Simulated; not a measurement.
# Na2TePtSe4: one candidate of a structure search, part 2 of 4

Aim: relax a trial structure of Na2TePtSe4 and see where it ends.

DFT PBE, scalar-relativistic, plane waves, PAW. The steps go on from the part before.

**4. Coarse relaxation**

Input file input.yaml:

```yaml
crystal:
  lattice:
    - [4.85209106, 0.0, 0.0]
    - [0.0, 4.85209106, 0.0]
    - [0.0, 0.0, 9.03679882]
  atoms:
    - { symbol: Na, position: [0.5, 0.5, 0.64407003] }
    - { symbol: Na, position: [0.5, 0.5, 0.35592997] }
    - { symbol: Te, position: [0.0, 0.0, 0.5] }
    - { symbol: Pt, position: [0.0, 0.0, 0.0] }
    - { symbol: Se, position: [0.0, 0.5, 0.82927102] }
    - { symbol: Se, position: [0.5, 0.0, 0.82927102] }
    - { symbol: Se, position: [0.0, 0.5, 0.17072898] }
    - { symbol: Se, position: [0.5, 0.0, 0.17072898] }
basis:
  ecutwfc: 420
kpoints:
  mp_grid: { grid: [4, 4, 2] }
hamiltonian:
  xc: pbe
scf:
  occupations: { method: gaussian, width: 0.1 }
  lower_state_search: "off"
output:
  forces: true
  stress: true
  eigenvalues: true
relax:
  adjacent_minimum: "off"
  f_tol: 0.04
  max_steps: 70
  cell: { stress_tol: 0.4 }
```

The run is started by

```console
$ dft run input.yaml --threads 1 --pin off --max-ram 2560MiB --backend cpu --events-out ev --progress --plain --runs-dir out
```

Standard output:

```text
Warning: RAYON_NUM_THREADS=1 ignored (pool sized by the plan → 1); use --threads N
Engine: dft, x86_64-unknown-linux-gnu
Pseudopotentials: kind: paw
Pseudopotential: Na, paw, valence charge 9, recommended cutoff 420 eV (normal), Na.paw
Pseudopotential: Te, paw, valence charge 16, recommended cutoff 420 eV (normal), Te.paw
Pseudopotential: Pt, paw, valence charge 18, recommended cutoff 420 eV (normal), Pt.paw
Pseudopotential: Se, paw, valence charge 16, recommended cutoff 420 eV (normal), Se.paw
Functional definition: PBE
  parameter kappa = 0.804
  parameter beta = 0.06672455060314922
  exchange = pbe_x(kappa = kappa, mu = beta*pi^2/3)
  correlation = pbe_c(beta = beta)
Crystal: 8 atoms, lattice volume = 212.751 Å³
Basis set: ecut = 420 eV, 4147 PW (Γ), exchange–correlation on 72×72×128 points (8 copies of the dense FFT grid, shifted against one another)
Bands: 70, of which v1, the nominal top of the filled ones, is band 58 counted from 1 (57 counted from 0)
Symmetry: 16 space group operations
Space group: P4/mmm (ITA 123), of the structure as read, at distance tolerance 6.0e-5 Å
k-points: 12 of 32
Non-local potential: Na, projectors of the file, l = 0: 3, l = 1: 2, l = 2: 1
Non-local potential: Te, projectors of the file, l = 0: 2, l = 1: 2, l = 2: 2, l = 3: 2
Non-local potential: Pt, projectors of the file, l = 0: 3, l = 1: 2, l = 2: 2, l = 3: 1
Non-local potential: Se, projectors of the file, l = 0: 2, l = 1: 2, l = 2: 3, l = 3: 1
PAW form: soft (Blöchl's): semilocal exchange-correlation on the pseudo side does not see the compensation charge
PAW one-centre angular grid: Na, 110 points (default); XC on 64 Gauss nodes
PAW one-centre angular grid: Te, 590 points (default); XC on 64 Gauss nodes
PAW one-centre angular grid: Pt, 590 points (default); XC on 64 Gauss nodes
PAW one-centre angular grid: Se, 590 points (default); XC on 64 Gauss nodes
Initial density: superposition of atomic densities (neutral atoms: chi_scale 0, normalization atom), corrected by the library's trained network
Initial wavefunctions: pseudopotential atomic-orbital guess
Functional: x = pbe(κ = 0.804, μ = 0.2195149727645171), c = pbe(β = 0.06672455060314922)
SCF iter   1: F=—  HF=-44352.055439 eV  |F-HF|=—  |Δ(HF+E_count)|=         —  Δρ=4.91e-3  dr2=2.02e-1  ethr=1.77e-3  ⟨swp⟩=6.5  Hψ=2985  notcnv=0  defer=4
preconditioner: auto → LDOS  [metal: Δε(μ)=0.023 eV  Ē_g=8.571 eV  σ=0.100 eV  W_gap=0.13  n_scr=54 (ndim 8)  ℏωp=16.5 eV  f_vac=0.056  D(μ)=4.93/eV (n_scr^D=36)  β→1.0]
SCF iter   2: F=—  HF=-44352.062170 eV  |F-HF|=—  |Δ(HF+E_count)|=   6.73e-3  Δρ=6.48e-3  dr2=4.67e-1  ethr=1.74e-4  ⟨swp⟩=2.1  Hψ=1152  notcnv=0  defer=69
SCF iter   3: F=—  HF=-44352.028972 eV  |F-HF|=—  |Δ(HF+E_count)|=   3.32e-2  Δρ=1.02e-3  dr2=5.59e-3  ethr=1.74e-4  ⟨swp⟩=2.0  Hψ=986  notcnv=0  defer=69
SCF iter   4: F=—  HF=-44352.028548 eV  |F-HF|=—  |Δ(HF+E_count)|=   4.24e-4  Δρ=3.48e-4  dr2=1.22e-3  ethr=4.82e-6  ⟨swp⟩=1.5  Hψ=937  notcnv=0  defer=54
SCF iter   5: F=—  HF=-44352.028420 eV  |F-HF|=—  |Δ(HF+E_count)|=   1.29e-4  Δρ=8.12e-5  dr2=4.44e-5  ethr=1.05e-6  ⟨swp⟩=1.8  Hψ=817  notcnv=0  defer=54
SCF iter   6: F=—  HF=-44352.028437 eV  |F-HF|=—  |Δ(HF+E_count)|=   1.72e-5  Δρ=1.76e-5  dr2=7.83e-7  ethr=3.82e-8  ⟨swp⟩=2.0  Hψ=1090  notcnv=0  defer=53
SCF iter   7: F=-44352.028437 eV  HF=-44352.028437 eV  |F-HF|=3.67e-8  |Δ(HF+E_count)|=   3.77e-8  Δρ=4.68e-6  dr2=7.37e-8  ethr=8.62e-11  ⟨swp⟩=11.0  Hψ=4019  notcnv=0
SCF 1 converged in 7 iterations: F = -44352.028437 eV  dr2 = 7.37e-8
relax step   1: F+E_penalty+E_count = -44352.02843677 eV  Δ(F+E_penalty+E_count) = +0.000e0 eV  max|allowed force component| = 1.110e0 eV/Å  Δτ_max = 0.0000 Å  P = -6.306 GPa  Ω = 212.751 Å³  (7 SCF iters, dr2 threshold 1.00e-7 eV, accepted)
Crystal: 8 atoms, lattice volume = 188.727 Å³
Basis set: ecut = 420 eV, 3733 PW (Γ), exchange–correlation on 72×72×128 points (8 copies of the dense FFT grid, shifted against one another)
Initial density: handed on by an earlier stage of this run
Initial wavefunctions: those handed on with the density
SCF iter   1: F=—  HF=-44353.927017 eV  |F-HF|=—  |Δ(HF+E_count)|=         —  Δρ=2.28e-2  dr2=5.34e0  ethr=3.10e-3  ⟨swp⟩=6.1  Hψ=2766  notcnv=0  defer=4
preconditioner: auto → LDOS  [metal: Δε(μ)=0.082 eV  Ē_g=9.261 eV  σ=0.100 eV  W_gap=0.39  n_scr=46 (ndim 8)  ℏωp=17.5 eV  f_vac=0.033  D(μ)=3.14/eV (n_scr^D=16)  β→1.0]
SCF iter   2: F=—  HF=-44353.834709 eV  |F-HF|=—  |Δ(HF+E_count)|=   9.23e-2  Δρ=2.70e-2  dr2=9.45e0  ethr=3.10e-3  ⟨swp⟩=3.3  Hψ=1306  notcnv=0  defer=63
SCF iter   3: F=—  HF=-44353.138796 eV  |F-HF|=—  |Δ(HF+E_count)|=   6.96e-1  Δρ=6.06e-3  dr2=1.29e-1  ethr=3.10e-3  ⟨swp⟩=2.4  Hψ=1094  notcnv=0  defer=62
SCF iter   4: F=—  HF=-44353.124262 eV  |F-HF|=—  |Δ(HF+E_count)|=   1.45e-2  Δρ=2.60e-3  dr2=7.73e-2  ethr=1.11e-4  ⟨swp⟩=2.0  Hψ=1188  notcnv=0  defer=67
SCF iter   5: F=—  HF=-44353.116591 eV  |F-HF|=—  |Δ(HF+E_count)|=   7.67e-3  Δρ=1.10e-3  dr2=1.33e-2  ethr=6.66e-5  ⟨swp⟩=1.4  Hψ=776  notcnv=0  defer=67
SCF iter   6: F=—  HF=-44353.114933 eV  |F-HF|=—  |Δ(HF+E_count)|=   1.66e-3  Δρ=4.24e-4  dr2=6.93e-4  ethr=1.15e-5  ⟨swp⟩=1.7  Hψ=881  notcnv=0  defer=67
SCF iter   7: F=—  HF=-44353.115169 eV  |F-HF|=—  |Δ(HF+E_count)|=   2.37e-4  Δρ=3.16e-4  dr2=9.84e-4  ethr=5.97e-7  ⟨swp⟩=2.0  Hψ=1166  notcnv=0  defer=67
SCF iter   8: F=—  HF=-44353.115043 eV  |F-HF|=—  |Δ(HF+E_count)|=   1.26e-4  Δρ=1.56e-4  dr2=2.57e-4  ethr=5.97e-7  ⟨swp⟩=1.4  Hψ=838  notcnv=0  defer=68
SCF iter   9: F=—  HF=-44353.115005 eV  |F-HF|=—  |Δ(HF+E_count)|=   3.86e-5  Δρ=4.76e-5  dr2=2.45e-5  ethr=2.22e-7  ⟨swp⟩=1.9  Hψ=813  notcnv=0  defer=68
SCF iter  10: F=-44353.115001 eV  HF=-44353.115001 eV  |F-HF|=6.40e-10  |Δ(HF+E_count)|=   3.87e-6  Δρ=2.91e-6  dr2=1.21e-8  ethr=6.90e-10  ⟨swp⟩=11.2  Hψ=4086  notcnv=0
SCF 2 converged in 10 iterations: F = -44353.115001 eV  dr2 = 1.21e-8
relax step   2: F+E_penalty+E_count = -44353.11500072 eV  Δ(F+E_penalty+E_count) = -1.087e0 eV  max|allowed force component| = 3.753e-2 eV/Å  Δτ_max = 0.1950 Å  P = +1.201 GPa  Ω = 188.727 Å³  energy of the carried Pulay correction = +1.997e-3 eV  (10 SCF iters, dr2 threshold 8.00e-7 eV, accepted)
Crystal: 8 atoms, lattice volume = 192.236 Å³
Basis set: ecut = 420 eV, 3765 PW (Γ), exchange–correlation on 72×72×128 points (8 copies of the dense FFT grid, shifted against one another)
iter 1 solved again at ethr=4.28e-5 eV; its pass at ethr=3.10e-3 eV (dr2=4.96e-2 eV) is discarded
SCF iter   1: F=—  HF=-44353.167099 eV  |F-HF|=—  |Δ(HF+E_count)|=         —  Δρ=2.25e-3  dr2=4.98e-2  ethr=4.28e-5  ⟨swp⟩=1.9  Hψ=3699  notcnv=0
preconditioner: auto → LDOS  [insulator: Δε(μ)=0.126 eV  Ē_g=9.454 eV  σ=0.100 eV  W_gap=0.61  n_scr=54 (ndim 8)  ℏωp=17.4 eV  f_vac=0.029  D(μ)=2.97/eV (n_scr^D=16)  ε∞_Penn≈4.4  β→1.0]
SCF iter   2: F=—  HF=-44353.163501 eV  |F-HF|=—  |Δ(HF+E_count)|=   3.60e-3  Δρ=1.16e-3  dr2=8.48e-3  ethr=4.28e-5  ⟨swp⟩=2.0  Hψ=1073  notcnv=0
SCF iter   3: F=—  HF=-44353.162099 eV  |F-HF|=—  |Δ(HF+E_count)|=   1.40e-3  Δρ=4.07e-4  dr2=7.49e-4  ethr=7.31e-6  ⟨swp⟩=2.0  Hψ=1055  notcnv=0
SCF iter   4: F=—  HF=-44353.162040 eV  |F-HF|=—  |Δ(HF+E_count)|=   5.92e-5  Δρ=4.65e-5  dr2=3.83e-6  ethr=6.45e-7  ⟨swp⟩=2.0  Hψ=1053  notcnv=0
SCF iter   5: F=-44353.162041 eV  HF=-44353.162041 eV  |F-HF|=7.15e-8  |Δ(HF+E_count)|=   1.21e-6  Δρ=1.31e-5  dr2=2.35e-7  ethr=6.90e-10  ⟨swp⟩=8.0  Hψ=4033  notcnv=0
SCF 3 converged in 5 iterations: F = -44353.162041 eV  dr2 = 2.35e-7
relax step   3: F+E_penalty+E_count = -44353.16204089 eV  Δ(F+E_penalty+E_count) = -4.704e-2 eV  max|allowed force component| = 3.354e-2 eV/Å  Δτ_max = 0.0058 Å  P = +0.240 GPa  Ω = 192.236 Å³  energy of the carried Pulay correction = +1.690e-3 eV  (5 SCF iters, dr2 threshold 8.00e-7 eV, accepted)
[... 11 lines left out ...]
relax step   4: F+E_penalty+E_count = -44353.20913341 eV  Δ(F+E_penalty+E_count) = -4.709e-2 eV  max|allowed force component| = 1.366e-1 eV/Å  Δτ_max = 0.0140 Å  P = -0.172 GPa  Ω = 195.137 Å³  energy of the carried Pulay correction = +1.441e-3 eV  (6 SCF iters, dr2 threshold 8.00e-7 eV, accepted)
[... 10 lines left out ...]
relax step   5: F+E_penalty+E_count = -44353.21388096 eV  Δ(F+E_penalty+E_count) = -4.748e-3 eV  max|allowed force component| = 6.252e-2 eV/Å  Δτ_max = 0.0349 Å  P = +0.467 GPa  Ω = 195.814 Å³  energy of the carried Pulay correction = +1.383e-3 eV  (6 SCF iters, dr2 threshold 8.00e-7 eV, accepted)
[... 10 lines left out ...]
relax step   6: F+E_penalty+E_count = -44353.21592639 eV  Δ(F+E_penalty+E_count) = -2.045e-3 eV  max|allowed force component| = 6.114e-3 eV/Å  Δτ_max = 0.0070 Å  P = +0.139 GPa  Ω = 196.334 Å³  energy of the carried Pulay correction = +1.339e-3 eV  (5 SCF iters, dr2 threshold 6.06e-7 eV, accepted)
Basis set: ecut = 420 eV, 3831 PW (Γ), exchange–correlation on 64×64×128 points (8 copies of the dense FFT grid, shifted against one another)
Initial wavefunctions: pseudopotential atomic-orbital guess (no wavefunctions were taken with the density)
iter 1 solved again at ethr=1.16e-7 eV; its pass at ethr=3.10e-3 eV (dr2=1.35e-4 eV) is discarded
SCF iter   1: F=—  HF=-44353.211193 eV  |F-HF|=—  |Δ(HF+E_count)|=         —  Δρ=3.58e-4  dr2=9.03e-6  ethr=1.16e-7  ⟨swp⟩=3.4  Hψ=5102  notcnv=0
preconditioner: auto → LDOS  [metal: Δε(μ)=0.084 eV  Ē_g=9.403 eV  σ=0.100 eV  W_gap=0.38  n_scr=54 (ndim 8)  ℏωp=17.2 eV  f_vac=0.027  D(μ)=2.85/eV (n_scr^D=16)  β→1.0]
SCF iter   2: F=—  HF=-44353.214205 eV  |F-HF|=—  |Δ(HF+E_count)|=   3.01e-3  Δρ=2.84e-5  dr2=1.62e-6  ethr=7.78e-9  ⟨swp⟩=2.0  Hψ=1537  notcnv=0
SCF iter   3: F=—  HF=-44353.214203 eV  |F-HF|=—  |Δ(HF+E_count)|=   2.03e-6  Δρ=1.22e-5  dr2=3.53e-7  ethr=1.40e-9  ⟨swp⟩=2.0  Hψ=1536  notcnv=0
SCF iter   4: F=—  HF=-44353.214204 eV  |F-HF|=—  |Δ(HF+E_count)|=   1.21e-6  Δρ=3.02e-6  dr2=2.71e-8  ethr=3.04e-10  ⟨swp⟩=2.0  Hψ=1430  notcnv=0
SCF iter   5: F=-44353.214204 eV  HF=-44353.214204 eV  |F-HF|=4.13e-9  |Δ(HF+E_count)|=   5.06e-8  Δρ=8.72e-7  dr2=4.06e-9  ethr=4.41e-12  ⟨swp⟩=6.7  Hψ=3035  notcnv=0
SCF 7 converged in 5 iterations: F = -44353.214204 eV  dr2 = 4.06e-9
relax step   7: F+E_penalty+E_count = -44353.21420433 eV  Δ(F+E_penalty+E_count) = +1.722e-3 eV  max|allowed force component| = 6.176e-3 eV/Å  Δτ_max = 0.0000 Å  P = +0.142 GPa  Ω = 196.334 Å³  stress off target by 1.42e-1 GPa  SCF on the basis re-selected at this cell (its energy is not comparable with the rows above)  (5 SCF iters)
basis re-selected at this cell: Δ(F+E_penalty+E_count) = +1.722e-3 eV, ΔP = +0.003 GPa vs the last step (what re-selecting the basis moved, of the pressure what is left beyond the Pulay correction that the steps carried, after the strain that the cell walked since its last selection, with what the two solves' SCF thresholds leave and, on support functions, any second-order correction that the steps lacked; it is no measure of the basis error at this ecutwfc). The dense FFT grid was sized anew with the basis: this SCF ran on 32×32×64 points, the steps before it on 36×36×64, so part of this shift can come from that change (see relax.cell in the input reference). This SCF's stress stands 1.42e-1 GPa from its target on what of the cell is left free (relax.cell.stress_tol is 4.00e-1 GPa) and its largest allowed force component is 6.18e-3 eV/Å (relax.f_tol is 4.00e-2 eV/Å): within both
SCF converged after 5 iterations
Free energy (F): -44353.214204 eV
Harris-Foulkes:  -44353.214204 eV  (|F-HF|=4.13e-9)
Internal energy: -44353.199933 eV  (E = F + TS)
E sigma→0 (E₀):  -44353.207068 eV
Entropy (-TS):   -0.014272 eV (-1.784 meV/atom)
Fermi energy:    7.978605 eV
--- Per-component energies (eV) ---
  E_band       = -2594.645384
  E_kinetic    = 1527.773285
  E_local      = -18916.314997  (includes V_loc(G=0)·N_el)
  E_nonlocal   = -2257.204019
  E_hartree    = 8913.159869
  E_xc         = -877.946031
  E_vxc        = -895.994567  (∫ρ·V_xc dr)
  E_paw        = -22291.301558  (= ΣΔE_a)
  E_vpaw       = 120.780742  (= ΣTr[D̂ρ^β])
  E_aug_tail   = -0.002348  (compensation charges beyond the density's cutoff)
  E_ewald      = -10451.364132
  E_smearing   = -0.014272  (= −TS)
  E_closure    = -0.000000  (closes the sum)
  Σ components = -44353.214204   (vs F -44353.214204, Δ=0.00e0)
--- Forces (eV/Å), atoms counted from 1 ---
  atom   1  Na     0.00000000     0.00000000     0.00617590
  atom   2  Na     0.00000000     0.00000000    -0.00617590
  atom   3  Te     0.00000000     0.00000000     0.00000000
  atom   4  Pt     0.00000000     0.00000000     0.00000000
  atom   5  Se     0.00000000     0.00000000    -0.00597405
  atom   6  Se    -0.00000000     0.00000000    -0.00597405
  atom   7  Se     0.00000000     0.00000000     0.00597405
  atom   8  Se    -0.00000000     0.00000000     0.00597405
  max |Σ_I F_I| component: 6.94e-18 eV/Å
--- Stress (GPa, compression-positive) ---
        0.141814       0.000000       0.000000
        0.000000       0.141814       0.000000
        0.000000       0.000000       0.142312
  P = ⅓ Tr σ = 0.1420 GPa (1.420 kbar)
--- Band table (eV; the first three rows and the last of 12) ---
  k-point 0: bands = ["-90.9505", "-45.1955", "-45.1890", "-45.1890", "-43.8589", "-43.8497", "-40.4301", "-40.4273", "-40.4235", "-40.4235", "-40.4191", "-40.4191", "-40.4154", "-40.4132", "-40.2873", "-40.2868", "-40.2795", "-40.2791", "-40.2756", "-40.2756", "-40.2703", "-40.2703", "-40.2346", "-40.2322", "-40.2282", "-40.2260", "-27.6423", "-27.6163", "-27.6163", "-27.5388", "-27.5358", "-15.8630", "-15.7641", "-15.7641", "-15.7597", "-15.7513", "-15.7513", "-7.1210", "-5.3610", "-5.2187", "-3.4149", "-1.7597", "2.0282", "2.3048", "2.3048", "3.2474", "3.2711", "3.2711", "4.4811", "5.1996", "5.6089", "6.8445", "6.8445", "7.3521", "7.3521", "7.4945", "7.7106", "7.7106", "8.5674", "8.7142", "9.6905", "9.7961", "9.7961", "10.5358", "12.3586", "12.9636", "13.3044", "13.7333", "13.7333", "14.8997"]
  k-point 1: bands = ["-90.9505", "-45.1955", "-45.1891", "-45.1891", "-43.8589", "-43.8497", "-40.4301", "-40.4273", "-40.4235", "-40.4235", "-40.4191", "-40.4191", "-40.4154", "-40.4132", "-40.2873", "-40.2868", "-40.2795", "-40.2791", "-40.2756", "-40.2756", "-40.2703", "-40.2703", "-40.2346", "-40.2322", "-40.2282", "-40.2260", "-27.6423", "-27.6163", "-27.6163", "-27.5388", "-27.5358", "-15.8629", "-15.7641", "-15.7641", "-15.7597", "-15.7513", "-15.7513", "-7.1186", "-5.3709", "-5.2185", "-3.4153", "-1.7135", "1.8459", "2.3029", "2.3029", "3.2525", "3.2768", "3.2768", "4.4811", "5.1477", "6.7617", "6.7800", "6.7800", "7.1013", "7.3540", "7.3540", "7.5099", "7.7825", "7.7825", "8.6291", "9.8626", "9.8626", "10.0131", "10.8055", "12.2457", "12.8023", "13.1487", "13.1487", "13.7289", "14.8198"]
  k-point 2: bands = ["-90.9505", "-45.1954", "-45.1892", "-45.1891", "-43.8588", "-43.8497", "-40.4296", "-40.4277", "-40.4241", "-40.4235", "-40.4191", "-40.4189", "-40.4152", "-40.4136", "-40.2862", "-40.2856", "-40.2806", "-40.2802", "-40.2756", "-40.2756", "-40.2703", "-40.2703", "-40.2341", "-40.2324", "-40.2279", "-40.2264", "-27.6422", "-27.6163", "-27.6163", "-27.5389", "-27.5356", "-15.8625", "-15.7659", "-15.7640", "-15.7594", "-15.7528", "-15.7512", "-6.8354", "-5.4465", "-5.1572", "-3.8259", "-1.6558", "2.2474", "2.3446", "2.4339", "3.1016", "3.3746", "3.7803", "4.4176", "5.1674", "5.7081", "5.8656", "6.3495", "6.6388", "6.7587", "7.0762", "7.6301", "7.6607", "7.8382", "8.6733", "9.1713", "9.3609", "11.0919", "11.6740", "13.7446", "13.7789", "14.0692", "14.1861", "14.3657", "14.5925"]
  k-point 11: bands = ["-90.9505", "-45.1952", "-45.1893", "-45.1893", "-43.8588", "-43.8497", "-40.4285", "-40.4285", "-40.4255", "-40.4241", "-40.4191", "-40.4184", "-40.4147", "-40.4147", "-40.2834", "-40.2834", "-40.2829", "-40.2829", "-40.2763", "-40.2749", "-40.2709", "-40.2697", "-40.2329", "-40.2329", "-40.2272", "-40.2272", "-27.6420", "-27.6164", "-27.6164", "-27.5391", "-27.5349", "-15.8613", "-15.7673", "-15.7673", "-15.7584", "-15.7541", "-15.7541", "-5.8486", "-5.8486", "-4.5622", "-4.5622", "-1.3779", "0.4831", "1.8923", "2.9963", "3.1988", "3.7675", "3.7675", "3.9140", "4.5231", "4.5256", "4.5256", "5.8178", "6.2363", "6.2363", "7.2494", "8.5234", "8.7674", "9.0836", "9.0836", "9.4627", "10.3920", "10.3987", "12.3241", "12.4791", "13.7191", "13.7191", "14.5737", "15.1933", "15.1933"]
--- Relaxed structure (6 steps of the walk, 6 accepted, 1 SCFs on fresh bases) ---
  F+E_penalty+E_count = -44353.21420433 eV   max|allowed force component| = 6.176e-3 eV/Å   (the final SCF, on the basis selected at the relaxed cell)
  cell:  # Å, volume = 196.3345 Å³
    - [4.558915078307473, 1.3305489429061154e-33, 0.0]
    - [1.3305489429061154e-33, 4.558915078307473, 0.0]
    - [0.0, 0.0, 9.44655759249443]
  atoms:
    - { symbol: Na, position: [0.5, 0.5, 0.6523968700082766] }
    - { symbol: Na, position: [0.5, 0.5, 0.3476031299917233] }
    - { symbol: Te, position: [3.6204158911000035e-35, 1.899361655930409e-35, 0.4999999999999999] }
    - { symbol: Pt, position: [-1.1760537273658899e-34, 1.899361655930409e-35, 3.719266967929539e-19] }
    - { symbol: Se, position: [-2.1435652974071753e-34, 0.5, 0.8560964284751984] }
    - { symbol: Se, position: [0.5, 1.7133017386147784e-35, 0.8560964284751984] }
    - { symbol: Se, position: [-1.151245738390472e-34, 0.5, 0.14390357152480127] }
    - { symbol: Se, position: [0.5, 2.3335014630002173e-35, 0.14390357152480127] }
```

Wall time 55 s (1 thread of Intel Xeon at 2.80GHz (Skylake/Cascade Lake), shared host); peak memory 0.63 GiB.

Step by step:

```
step  energy from step 1 (eV/cell)  largest force component (eV/Å)  pressure (GPa)  volume (Å³)
   1                        0.0000                          1.1103           -6.31       212.75
   2                       -1.0866                          0.0375            1.20       188.73
   3                       -1.1336                          0.0335            0.24       192.24
   4                       -1.1807                          0.1366           -0.17       195.14
   5                       -1.1854                          0.0625            0.47       195.81
   6                       -1.1875                          0.0061            0.14       196.33
   7                       -1.1858                          0.0062            0.14       196.33
```

Step 1 is the start. Step 7 repeats the geometry before it on a plane-wave basis chosen anew for that cell, so its energy need not be comparable with the rows above.

|  | before | after | change |
| --- | --- | --- | --- |
| a (Å) | 4.852 | 4.559 | -6.0 % |
| b (Å) | 4.852 | 4.559 | -6.0 % |
| c (Å) | 9.037 | 9.447 | +4.5 % |
| volume (Å³/atom) | 26.59 | 24.54 | -7.7 % |
| shortest distance (Å) | 2.604 | 2.654 | +1.9 % |
| space group (0.01 Å) | P4/mmm | P4/mmm | same |

The run keeps the 16 symmetry operations of the start, so it could not have lowered the symmetry.

**5. Spin check on a coarse mesh**

Input file input.yaml:

```yaml
crystal:
  lattice:
    - [4.5589150783, 0.0, 0.0]
    - [0.0, 4.5589150783, 0.0]
    - [0.0, 0.0, 9.4465575925]
  atoms:
    - { symbol: Na, position: [0.5, 0.5, 0.65239687] }
    - { symbol: Na, position: [0.5, 0.5, 0.34760313] }
    - { symbol: Te, position: [0.0, 0.0, 0.5] }
    - { symbol: Pt, position: [0.0, 0.0, 0.0], spin: 1.0 }
    - { symbol: Se, position: [0.0, 0.5, 0.8560964285] }
    - { symbol: Se, position: [0.5, 0.0, 0.8560964285] }
    - { symbol: Se, position: [0.0, 0.5, 0.1439035715] }
    - { symbol: Se, position: [0.5, 0.0, 0.1439035715] }
basis:
  ecutwfc: 420
kpoints:
  mp_grid: { grid: [4, 4, 2] }
hamiltonian:
  xc: pbe
scf:
  occupations: { method: gaussian, width: 0.1 }
  lower_state_search: "off"
output:
  forces: true
  stress: true
  eigenvalues: true
  populations: true
magnetization:
  spin_polarized: true
```

The run is started by

```console
$ dft run input.yaml --threads 1 --pin off --max-ram 2560MiB --backend cpu --events-out ev --progress --plain --runs-dir out
```

Standard output, cut to the lines that bear on the results:

```text
[...]
SCF converged after 17 iterations
Magnetization: 0.0000 μB (58.0000 up, 58.0000 down)
Absolute magnetization: 0.0000 μB (∫|ρ↑−ρ↓|, with the PAW one-centre terms)
Spin contamination: 0.0000 ħ² per cell (⟨S²⟩ above its minimum at these occupations)
[...]
Free energy (F): -44353.214204 eV
[...]
E sigma→0 (E₀):  -44353.207069 eV
Entropy (-TS):   -0.014271 eV (-1.784 meV/atom)
Fermi energy:    7.978593 eV
[...]
  P = ⅓ Tr σ = 0.1419 GPa (1.419 kbar)
--- Band table (eV; the first three rows and the last of 24) ---
[...]
--- Löwdin populations: 8 sites ---
  site symbol       q [e]    m [muB]
     0     Na      8.4040    -0.0000
     1     Na      8.4040    -0.0000
     2     Te     16.7036     0.0000
     3     Pt     17.4958     0.0000
     4     Se     16.1521     0.0000
     5     Se     16.1521     0.0000
     6     Se     16.1521     0.0000
     7     Se     16.1521     0.0000
  spilling = 0.003311 (of n_electrons = 116.000000)
```

Run time: 23 s. Hardware: 1 thread of Intel Xeon at 2.80GHz (Skylake/Cascade Lake), shared host; peak memory 0.73 GiB.

Per atom:

```tsv
atom	Löwdin electrons
Na1	8.40
Na2	8.40
Te3	16.70
Pt4	17.50
Se5	16.15
Se6	16.15
Se7	16.15
Se8	16.15
```

The Löwdin counts miss 0.38 of the 116 electrons, which the atomic orbitals do not span, so they are no charges.

The same cell is solved with trial moments on Pt. The largest site moment that stays is 0.00 μB and the cell's total 0.00 μB. The workflow keeps spin only above 0.25 μB on a site, so the next run goes without spin.

(Part 2 of 4 ends here.)
